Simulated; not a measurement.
# AsH3: a trial structure relaxed, part 2 of 2

Where does AsH3 go from the start given, Cu3Au (L1_2) type (Pm-3m, No. 221)?

DFT PBE, scalar-relativistic, plane waves, PAW. The steps go on from the part before.

### 5 Full relaxation

The input, input.yaml:

```yaml
crystal:
  lattice:
    - [3.047830955, 0.0, 0.0]
    - [0.0, 3.047830955, 0.0]
    - [0.0, 0.0, 3.047830955]
  atoms:
    - { symbol: H, position: [0.0, 0.5, 0.5] }
    - { symbol: H, position: [0.5, 0.0, 0.5] }
    - { symbol: H, position: [0.5, 0.5, 0.0] }
    - { symbol: As, position: [0.0, 0.0, 0.0] }
basis:
  ecutwfc: 420
kpoints:
  mp_grid: { grid: [16, 16, 16] }
hamiltonian:
  xc: pbe
scf:
  occupations: { method: gaussian, width: 0.1 }
output:
  forces: true
  stress: true
  eigenvalues: true
  write_density: true
  write_potential: true
  elf: true
  volumetric_format: npy
relax:
  adjacent_minimum: "off"
  f_tol: 0.01
  max_steps: 80
  cell: { stress_tol: 0.05 }
```

On the command line:

```bash
$ dft run input.yaml --threads 1 --pin off --max-ram 2560MiB --backend cpu --events-out ev --progress --plain --runs-dir out
```

Output:

```text
Warning: RAYON_NUM_THREADS=1 ignored (pool sized by the plan → 1); use --threads N
Engine: dft, aarch64-unknown-linux-gnu
Pseudopotentials: kind: paw
Pseudopotential: H, paw, valence charge 1, recommended cutoff 420 eV (normal), H.paw
Pseudopotential: As, paw, valence charge 15, recommended cutoff 420 eV (normal), As.paw
Functional definition: PBE
  parameter kappa = 0.804
  parameter beta = 0.06672455060314922
  exchange = pbe_x(kappa = kappa, mu = beta*pi^2/3)
  correlation = pbe_c(beta = beta)
Crystal: 4 atoms, lattice volume = 28.312 Å³
Basis set: ecut = 420 eV, 515 PW (Γ), exchange–correlation on 48×48×48 points (8 copies of the dense FFT grid, shifted against one another)
Bands: 13, of which v1, the nominal top of the filled ones, is band 9 counted from 1 (8 counted from 0)
Symmetry: 48 space group operations
Space group: Pm-3m (ITA 221), of the structure as read, at distance tolerance 3.0e-5 Å
k-points: 165 of 4096
Non-local potential: H, projectors of the file, l = 0: 2, l = 1: 1
Non-local potential: As, projectors of the file, l = 0: 2, l = 1: 2, l = 2: 3, l = 3: 1
PAW form: soft (Blöchl's): semilocal exchange-correlation on the pseudo side does not see the compensation charge
PAW one-centre angular grid: H, 110 points (default); XC on 64 Gauss nodes
PAW one-centre angular grid: As, 590 points (default); XC on 64 Gauss nodes
Initial density: superposition of atomic densities (neutral atoms: chi_scale 0, normalization atom), corrected by the library's trained network
Initial wavefunctions: pseudopotential atomic-orbital guess
Functional: x = pbe(κ = 0.804, μ = 0.2195149727645171), c = pbe(β = 0.06672455060314922)
SCF iter   1: F=—  HF=-4899.921670 eV  |F-HF|=—  |Δ(HF+E_count)|=         —  Δρ=5.05e-3  dr2=1.09e-2  ethr=1.77e-3  ⟨swp⟩=5.0  Hψ=10871  notcnv=0
preconditioner: auto → none  [metal: Δε(μ)=0.042 eV  Ē_g=11.262 eV  σ=0.100 eV  W_gap=0.22  n_scr=6 (ndim 8)  ℏωp=19.7 eV  f_vac=0.000  D(μ)=0.88/eV (n_scr^D=6)  sad-step TF]
SCF iter   2: F=—  HF=-4899.920772 eV  |F-HF|=—  |Δ(HF+E_count)|=   8.98e-4  Δρ=3.94e-3  dr2=6.70e-3  ethr=6.06e-5  ⟨swp⟩=1.0  Hψ=3465  notcnv=0
SCF iter   3: F=—  HF=-4899.919219 eV  |F-HF|=—  |Δ(HF+E_count)|=   1.55e-3  Δρ=1.55e-3  dr2=1.00e-3  ethr=3.72e-5  ⟨swp⟩=1.0  Hψ=2122  notcnv=0
SCF iter   4: F=—  HF=-4899.918973 eV  |F-HF|=—  |Δ(HF+E_count)|=   2.46e-4  Δρ=1.95e-4  dr2=1.26e-5  ethr=5.56e-6  ⟨swp⟩=2.5  Hψ=3608  notcnv=0
SCF iter   5: F=—  HF=-4899.918936 eV  |F-HF|=—  |Δ(HF+E_count)|=   3.70e-5  Δρ=6.51e-5  dr2=4.93e-7  ethr=7.00e-8  ⟨swp⟩=2.0  Hψ=3574  notcnv=0
SCF iter   6: F=-4899.918938 eV  HF=-4899.918938 eV  |F-HF|=3.42e-8  |Δ(HF+E_count)|=   1.85e-6  Δρ=1.05e-5  dr2=3.97e-8  ethr=5.56e-10  ⟨swp⟩=8.9  Hψ=14765  notcnv=0
SCF 1 converged in 6 iterations: F = -4899.918938 eV  dr2 = 3.97e-8
relax step   1: F+E_penalty+E_count = -4899.91893780 eV  Δ(F+E_penalty+E_count) = +0.000e0 eV  max|allowed force component| = 8.906e-31 eV/Å  Δτ_max = 0.0000 Å  P = +1.677 GPa  Ω = 28.312 Å³  (6 SCF iters, dr2 threshold 1.00e-7 eV, accepted)
Crystal: 4 atoms, lattice volume = 29.280 Å³
Basis set: ecut = 420 eV, 587 PW (Γ), exchange–correlation on 48×48×48 points (8 copies of the dense FFT grid, shifted against one another)
Initial density: handed on by an earlier stage of this run
Initial wavefunctions: those handed on with the density
iter 1 solved again at ethr=6.63e-6 eV; its pass at ethr=3.10e-3 eV (dr2=1.19e-3 eV) is discarded
SCF iter   1: F=—  HF=-4899.918353 eV  |F-HF|=—  |Δ(HF+E_count)|=         —  Δρ=2.34e-3  dr2=1.20e-3  ethr=6.63e-6  ⟨swp⟩=1.4  Hψ=14093  notcnv=0
preconditioner: auto → none  [metal: Δε(μ)=0.021 eV  Ē_g=11.027 eV  σ=0.100 eV  W_gap=0.12  n_scr=6 (ndim 8)  ℏωp=19.4 eV  f_vac=0.000  D(μ)=0.91/eV (n_scr^D=6)]
SCF iter   2: F=—  HF=-4899.918239 eV  |F-HF|=—  |Δ(HF+E_count)|=   1.14e-4  Δρ=1.32e-3  dr2=3.95e-4  ethr=6.63e-6  ⟨swp⟩=1.0  Hψ=2145  notcnv=0
SCF iter   3: F=—  HF=-4899.918168 eV  |F-HF|=—  |Δ(HF+E_count)|=   7.10e-5  Δρ=7.88e-5  dr2=7.21e-7  ethr=2.19e-6  ⟨swp⟩=1.6  Hψ=2388  notcnv=0
iter 4 did not close the SCF: its close was put off for the readings that it lacked (scf_convergence_deferred on its scf_iter line)
SCF iter   4: F=-4899.918167 eV  HF=-4899.918166 eV  |F-HF|=4.52e-7  |Δ(HF+E_count)|=   1.55e-6  Δρ=4.36e-5  dr2=1.99e-7  ethr=4.01e-9  ⟨swp⟩=2.0  Hψ=3643  notcnv=0
iter 5 did not close the SCF: its close was put off for the readings that it lacked (scf_convergence_deferred on its scf_iter line)
SCF iter   5: F=-4899.918167 eV  HF=-4899.918167 eV  |F-HF|=1.27e-9  |Δ(HF+E_count)|=   5.00e-7  Δρ=2.44e-6  dr2=7.23e-10  ethr=1.10e-9  ⟨swp⟩=2.0  Hψ=2807  notcnv=0
SCF iter   6: F=-4899.918167 eV  HF=-4899.918167 eV  |F-HF|=3.00e-11  |Δ(HF+E_count)|=   1.29e-9  Δρ=3.73e-7  dr2=1.79e-11  ethr=4.02e-12  ⟨swp⟩=3.9  Hψ=9640  notcnv=0
the search or the solves at the SCF's close seem to have found levels that the self-consistency loop had missed (the run counts 1). By its estimate they hold under 1e-12 electrons; where the run keeps them, the occupations were computed again with them
SCF 2 converged in 6 iterations: F = -4899.918167 eV  dr2 = 1.79e-11
relax step   2: F+E_penalty+E_count = -4899.91816665 eV  Δ(F+E_penalty+E_count) = +7.711e-4 eV  max|allowed force component| = 1.803e-31 eV/Å  Δτ_max = 0.0000 Å  P = -1.405 GPa  Ω = 29.280 Å³  energy of the carried Pulay correction = -1.351e-3 eV  (6 SCF iters, dr2 threshold 4.00e-7 eV, accepted)
Crystal: 4 atoms, lattice volume = 28.831 Å³
iter 1 solved again at ethr=1.38e-6 eV; its pass at ethr=3.10e-3 eV (dr2=2.48e-4 eV) is discarded
SCF iter   1: F=—  HF=-4899.920875 eV  |F-HF|=—  |Δ(HF+E_count)|=         —  Δρ=1.06e-3  dr2=2.38e-4  ethr=1.38e-6  ⟨swp⟩=2.1  Hψ=13054  notcnv=0
preconditioner: auto → none  [metal: Δε(μ)=0.014 eV  Ē_g=11.132 eV  σ=0.100 eV  W_gap=0.08  n_scr=6 (ndim 8)  ℏωp=19.6 eV  f_vac=0.000  D(μ)=0.88/eV (n_scr^D=6)]
SCF iter   2: F=—  HF=-4899.920844 eV  |F-HF|=—  |Δ(HF+E_count)|=   3.11e-5  Δρ=6.00e-4  dr2=7.95e-5  ethr=1.32e-6  ⟨swp⟩=1.0  Hψ=2145  notcnv=0
SCF iter   3: F=—  HF=-4899.920831 eV  |F-HF|=—  |Δ(HF+E_count)|=   1.26e-5  Δρ=4.05e-5  dr2=2.48e-7  ethr=4.42e-7  ⟨swp⟩=2.0  Hψ=2512  notcnv=0
iter 4 did not close the SCF: its close was put off for the readings that it lacked (scf_convergence_deferred on its scf_iter line)
SCF iter   4: F=-4899.920831 eV  HF=-4899.920831 eV  |F-HF|=9.30e-8  |Δ(HF+E_count)|=   4.05e-7  Δρ=1.99e-5  dr2=2.86e-8  ethr=1.38e-9  ⟨swp⟩=2.0  Hψ=3629  notcnv=0
iter 5 did not close the SCF: its close was put off for the readings that it lacked (scf_convergence_deferred on its scf_iter line)
SCF iter   5: F=-4899.920831 eV  HF=-4899.920831 eV  |F-HF|=1.94e-9  |Δ(HF+E_count)|=   9.92e-8  Δρ=3.19e-6  dr2=3.15e-9  ethr=1.59e-10  ⟨swp⟩=2.0  Hψ=2808  notcnv=0
SCF iter   6: F=-4899.920831 eV  HF=-4899.920831 eV  |F-HF|=7.28e-12  |Δ(HF+E_count)|=  5.73e-10  Δρ=2.44e-7  dr2=1.04e-11  ethr=1.75e-11  ⟨swp⟩=4.1  Hψ=10055  notcnv=0
SCF 3 converged in 6 iterations: F = -4899.920831 eV  dr2 = 1.04e-11
relax step   3: F+E_penalty+E_count = -4899.92083074 eV  Δ(F+E_penalty+E_count) = -2.664e-3 eV  max|allowed force component| = 9.193e-32 eV/Å  Δτ_max = 0.0000 Å  P = -0.034 GPa  Ω = 28.831 Å³  energy of the carried Pulay correction = -7.297e-4 eV  (6 SCF iters, dr2 threshold 4.00e-7 eV, accepted)
Initial wavefunctions: pseudopotential atomic-orbital guess (no wavefunctions were taken with the density)
iter 1 solved again at ethr=1.68e-8 eV; its pass at ethr=3.10e-3 eV (dr2=3.03e-6 eV) is discarded
SCF iter   1: F=—  HF=-4899.921467 eV  |F-HF|=—  |Δ(HF+E_count)|=         —  Δρ=2.50e-4  dr2=4.85e-7  ethr=1.68e-8  ⟨swp⟩=3.0  Hψ=16442  notcnv=0
preconditioner: auto → none  [metal: Δε(μ)=0.010 eV  Ē_g=11.132 eV  σ=0.100 eV  W_gap=0.06  n_scr=6 (ndim 8)  ℏωp=19.6 eV  f_vac=0.000  D(μ)=0.89/eV (n_scr^D=6)]
SCF iter   2: F=—  HF=-4899.921545 eV  |F-HF|=—  |Δ(HF+E_count)|=   7.84e-5  Δρ=1.25e-4  dr2=1.22e-7  ethr=2.70e-9  ⟨swp⟩=2.5  Hψ=3594  notcnv=0
SCF iter   3: F=—  HF=-4899.921572 eV  |F-HF|=—  |Δ(HF+E_count)|=   2.72e-5  Δρ=1.04e-5  dr2=1.56e-9  ethr=6.80e-10  ⟨swp⟩=2.0  Hψ=2623  notcnv=0
iter 4 did not close the SCF: its close was put off for the readings that it lacked (scf_convergence_deferred on its scf_iter line)
SCF iter   4: F=-4899.921573 eV  HF=-4899.921573 eV  |F-HF|=6.55e-11  |Δ(HF+E_count)|=   1.81e-7  Δρ=3.83e-7  dr2=1.26e-11  ethr=8.66e-12  ⟨swp⟩=2.0  Hψ=3633  notcnv=0
iter 5 did not close the SCF: its close was put off for the readings that it lacked (scf_convergence_deferred on its scf_iter line)
SCF iter   5: F=-4899.921573 eV  HF=-4899.921573 eV  |F-HF|=3.64e-12  |Δ(HF+E_count)|=  6.37e-11  Δρ=9.94e-8  dr2=1.02e-12  ethr=1.00e-12  ⟨swp⟩=1.0  Hψ=2145  notcnv=0
iter 6 did not close the SCF: its close was put off for the readings that it lacked (scf_convergence_deferred on its scf_iter line)
SCF iter   6: F=-4899.921573 eV  HF=-4899.921573 eV  |F-HF|=1.82e-12  |Δ(HF+E_count)|=  3.64e-12  Δρ=1.07e-8  dr2=2.64e-14  ethr=1.00e-12  ⟨swp⟩=1.0  Hψ=2145  notcnv=0
iter 7 did not close the SCF: its close was put off for the readings that it lacked (scf_convergence_deferred on its scf_iter line)
SCF iter   7: F=-4899.921573 eV  HF=-4899.921573 eV  |F-HF|=0.00e0  |Δ(HF+E_count)|=    0.00e0  Δρ=1.01e-9  dr2=2.07e-16  ethr=1.00e-12  ⟨swp⟩=1.0  Hψ=2145  notcnv=0
SCF iter   8: F=-4899.921573 eV  HF=-4899.921573 eV  |F-HF|=0.00e0  |Δ(HF+E_count)|=  1.82e-12  Δρ=2.06e-10  dr2=1.31e-17  ethr=1.00e-12  ⟨swp⟩=2.0  Hψ=5752  notcnv=0
SCF 4 converged in 8 iterations: F = -4899.921573 eV  dr2 = 1.31e-17
relax step   4: F+E_penalty+E_count = -4899.92157259 eV  Δ(F+E_penalty+E_count) = -7.418e-4 eV  max|allowed force component| = 1.453e-31 eV/Å  Δτ_max = 0.0000 Å  P = -0.025 GPa  Ω = 28.831 Å³  stress off target by 2.48e-2 GPa  SCF on the basis re-selected at this cell (its energy is not comparable with the rows above)  (8 SCF iters)
basis re-selected at this cell: Δ(F+E_penalty+E_count) = -7.418e-4 eV, ΔP = +0.010 GPa vs the last step (what re-selecting the basis moved, of the pressure what is left beyond the Pulay correction that the steps carried, after the strain that the cell walked since its last selection, with what the two solves' SCF thresholds leave and, on support functions, any second-order correction that the steps lacked; it is no measure of the basis error at this ecutwfc). This SCF's stress stands 2.48e-2 GPa from its target on what of the cell is left free (relax.cell.stress_tol is 5.00e-2 GPa) and its largest allowed force component is 1.45e-31 eV/Å (relax.f_tol is 1.00e-2 eV/Å): within both
SCF converged after 8 iterations
Free energy (F): -4899.921573 eV
Harris-Foulkes:  -4899.921573 eV  (|F-HF|=0.00e0)
Internal energy: -4899.917142 eV  (E = F + TS)
E sigma→0 (E₀):  -4899.919357 eV
Entropy (-TS):   -0.004430 eV (-1.108 meV/atom)
Fermi energy:    8.995948 eV
--- Per-component energies (eV) ---
  E_band       = -252.195509
  E_kinetic    = 139.718931
  E_local      = -1719.708519  (includes V_loc(G=0)·N_el)
  E_nonlocal   = -666.764150
  E_hartree    = 937.909293
  E_xc         = -105.261310
  E_vxc        = -113.043168  (∫ρ·V_xc dr)
  E_paw        = -1835.560168  (= ΣΔE_a)
  E_vpaw       = 231.785708  (= ΣTr[D̂ρ^β])
  E_aug_tail   = -0.002896  (compensation charges beyond the density's cutoff)
  E_ewald      = -1650.248322
  E_smearing   = -0.004430  (= −TS)
  E_closure    = 0.000000  (closes the sum)
  Σ components = -4899.921573   (vs F -4899.921573, Δ=0.00e0)
--- Forces (eV/Å), atoms counted from 1 ---
  atom   1  H      0.00000000    -0.00000000    -0.00000000
  atom   2  H     -0.00000000    -0.00000000     0.00000000
  atom   3  H     -0.00000000    -0.00000000    -0.00000000
  atom   4  As    -0.00000000    -0.00000000     0.00000000
  max |Σ_I F_I| component: 5.73e-31 eV/Å
--- Stress (GPa, compression-positive) ---
       -0.024780      -0.000000       0.000000
        0.000000      -0.024780       0.000000
        0.000000       0.000000      -0.024780
  P = ⅓ Tr σ = -0.0248 GPa (-0.248 kbar)
--- Band table (eV; the first three rows and the last of 165) ---
  k-point 0: bands = ["-27.6044", "-27.6044", "-27.5722", "-27.5722", "-27.5722", "-6.2928", "8.9235", "8.9235", "9.3141", "9.8013", "9.8013", "9.8013", "23.4817"]
  k-point 1: bands = ["-27.6043", "-27.6034", "-27.5724", "-27.5724", "-27.5721", "-6.2359", "7.6670", "8.9659", "9.2078", "9.8471", "9.8471", "11.2325", "22.9765"]
  k-point 2: bands = ["-27.6042", "-27.6005", "-27.5732", "-27.5732", "-27.5721", "-6.0660", "6.0442", "9.0897", "9.3123", "9.9820", "9.9820", "12.9171", "21.8759"]
  k-point 164: bands = ["-27.5885", "-27.5885", "-27.5885", "-27.5626", "-27.5626", "0.7974", "5.7986", "5.7986", "5.7986", "6.1094", "6.1094", "6.1094", "14.2040"]
--- Relaxed structure (3 steps of the walk, 3 accepted, 1 SCFs on fresh bases) ---
  F+E_penalty+E_count = -4899.92157259 eV   max|allowed force component| = 1.453e-31 eV/Å   (the final SCF, on the basis selected at the relaxed cell)
  cell:  # Å, volume = 28.8311 Å³
    - [3.0663396380503087, 7.703719777548943e-34, 0.0]
    - [7.703719777548943e-34, 3.0663396380503087, 2.5679065925163143e-34]
    - [-5.135813185032629e-34, 2.5679065925163143e-34, 3.0663396380503087]
  atoms:
    - { symbol: H, position: [-8.227888353467483e-37, 0.5, 0.5] }
    - { symbol: H, position: [0.5, 2.139250971863834e-36, 0.5] }
    - { symbol: H, position: [0.5, 0.5, 9.462071606308814e-37] }
    - { symbol: As, position: [-1.6455776706504036e-37, 8.22788835332161e-37, -2.056972088325538e-37] }
```

It took 15 s on 1 thread of Arm Neoverse V2, shared host; peak memory 0.34 GiB.

The steps of the relaxation:

```csv
step,E - E(step 1) (eV/cell),largest force component (eV/Å),pressure (GPa),volume (Å³)
1,0.0000,0.0000,1.68,28.31
2,0.0008,0.0000,-1.40,29.28
3,-0.0019,0.0000,-0.03,28.83
4,-0.0026,0.0000,-0.02,28.83
```

Step 1 is the start. Step 4 repeats the geometry before it on a plane-wave basis chosen anew for that cell, so its energy need not be comparable with the rows above.

|  | before | after | change |
| --- | --- | --- | --- |
| a (Å) | 3.048 | 3.066 | +0.6 % |
| b (Å) | 3.048 | 3.066 | +0.6 % |
| c (Å) | 3.048 | 3.066 | +0.6 % |
| volume (Å³/atom) | 7.08 | 7.21 | +1.8 % |
| shortest distance (Å) | 2.155 | 2.168 | +0.6 % |
| space group (0.01 Å) | Pm-3m | Pm-3m | same |

The run keeps the 48 symmetry operations of the start, so it could not have lowered the symmetry.

Density in a lattice plane of the grid's cell (edges 3.07 and 3.07 Å, at 0.000 of the third edge), which holds H and As.

Ten even steps from '0' (0.18 e/Å³) to '9' (33.84 e/Å³):
```
865210000000000000001256
543110000000000000001134
221000000000000000000012
000000000000000000000000
000000000000000000000000
000000000000000000000000
000000000000000000000000
000000000000000000000000
000000000000000000000000
000000000000000000000000
000000000000000000000000
000000000000000000000000
000000000000000000000000
000000000000000000000000
000000000000000000000000
000000000000000000000000
221000000000000000000012
543110000000000000001134
865210000000000000001256
986310000000000000001368
```
Columns run along the first of these edges and rows up along the second, over one cell in 24 and 20 even steps from the bottom left corner. Atoms in the plane (fractional): H at (0.50, 0.50), As at (1.00, 1.00).

ELF in the same plane.

Ten even steps from ' ' (0.16) to '@' (1.00):
```
::....::--==++==--::..      ..::--==++==--::....
....::--==++++==--::..      ..::--==++++==--::..
::----==++++++==--::..      ..::--==++++++==----
======++++++==----::..........::----==++++++====
++++++++====------::----------::------====++++++
========----------==++******++==----------======
--------::::::--==**##%%%%%%##**==--::::::------
..........::::==**%%@@@@@@@@@@%%**==::::........
        ....--++##@@@@@@@@@@@@@@##++--....      
          ..--**%%@@@@@@@@@@@@@@%%**--..        
        ....--++##@@@@@@@@@@@@@@##++--....      
..........::::==**%%@@@@@@@@@@%%**==::::........
--------::::::--==**##%%%%%%##**==--::::::------
========----------==++******++==----------======
++++++++====------::----------::------====++++++
======++++++==----::..........::----==++++++====
::----==++++++==--::..      ..::--==++++++==----
....::--==++++==--::..      ..::--==++++==--::..
::....::--==++==--::..      ..::--==++==--::....
==::....--==++==--::..      ..::--==++==--....::
```
Columns run along the first of these edges and rows up along the second, over one cell in 24 and 20 even steps from the bottom left corner. Atoms in the plane (fractional): H at (0.50, 0.50), As at (1.00, 1.00).

Both are smooth fields of the valence electrons: close to the nuclei they are not physical.

Maxima of ELF outside the ion cores: 1.00 at H; 0.62 in the shell around As, 0.8 Å from As.

### 6 Changed: occupations.method fermi_dirac, occupations.width 0.2

The input, input.yaml:

```yaml
crystal:
  lattice:
    - [3.0663396381, 0.0, 0.0]
    - [0.0, 3.0663396381, 0.0]
    - [0.0, 0.0, 3.0663396381]
  atoms:
    - { symbol: H, position: [0.0, 0.5, 0.5] }
    - { symbol: H, position: [0.5, 0.0, 0.5] }
    - { symbol: H, position: [0.5, 0.5, 0.0] }
    - { symbol: As, position: [0.0, 0.0, 0.0] }
basis:
  ecutwfc: 420
kpoints:
  mp_grid: { grid: [16, 16, 16] }
hamiltonian:
  xc: pbe
scf:
  occupations: { method: fermi_dirac, width: 0.2 }
output:
  forces: true
  eigenvalues: true
  stress: true
```

On the command line:

```bash
$ dft run input.yaml --threads 1 --pin off --max-ram 2560MiB --backend cpu --events-out ev --progress --plain --runs-dir out
```

Output (excerpt; [...] marks lines left out):

```text
Warning: RAYON_NUM_THREADS=1 ignored (pool sized by the plan → 1); use --threads N
[...]
Pseudopotentials: kind: paw
Pseudopotential: H, paw, valence charge 1, recommended cutoff 420 eV (normal), H.paw
Pseudopotential: As, paw, valence charge 15, recommended cutoff 420 eV (normal), As.paw
Functional definition: PBE
[...]
Crystal: 4 atoms, lattice volume = 28.831 Å³
[...]
  atom   3  H      0.00000000    -0.00000000     0.00000000
  atom   4  As    -0.00000000    -0.00000000    -0.00000000
[...]
--- Stress (GPa, compression-positive) ---
        0.250676      -0.000000      -0.000000
       -0.000000       0.250676       0.000000
        0.000000       0.000000       0.250676
  P = ⅓ Tr σ = 0.2507 GPa (2.507 kbar)
--- Band table (eV; the first three rows and the last of 165) ---
  k-point 0: bands = ["-27.5995", "-27.5995", "-27.5673", "-27.5673", "-27.5673", "-6.2920", "8.9226", "8.9226", "9.3140", "9.8026", "9.8026", "9.8026", "23.4815"]
[...]
```

It took 3.4 s on 1 thread of Arm Neoverse V2, shared host; peak memory 0.32 GiB.

| run | ending | energy change | pressure (GPa) | gap (eV) | force (eV/Å) | cycles | time |
| --- | --- | --- | --- | --- | --- | --- | --- |
| step 5 | converged | 0 | 0.0 | 0.00 | 0.00 | - | 15 s |
| variant | converged | -0.5 meV/atom (σ→0) | 0.3 | 0.00 | 0.00 | 6 | 3.4 s |

Changing the smearing hardly moves the energy: -0.5 meV/atom.

### 7 Results

What follows sums up all 2 parts. Changes of volume or cell count from the first structure of part 1.

Formation energies count from the elements, computed with the same settings in runs not shown here.

```
                          quantity                                                                      value
                              cell  a = 3.066 Å, b = 3.066 Å, c = 3.066 Å, α = 90.00°, β = 90.00°, γ = 90.00°
                       space group                                                            Pm-3m (No. 221)
                            volume                                                               7.21 Å³/atom
                   gap on the mesh                                                               none (metal)
formation energy from the elements                                                             +0.958 eV/atom
```

The space group stayed Pm-3m, and from the first guess the volume went from 15.41 to 7.21 Å³/atom. The formation energy of +0.96 eV/atom is positive, so the elements lie lower than this structure; another structure of the compound can lie lower.
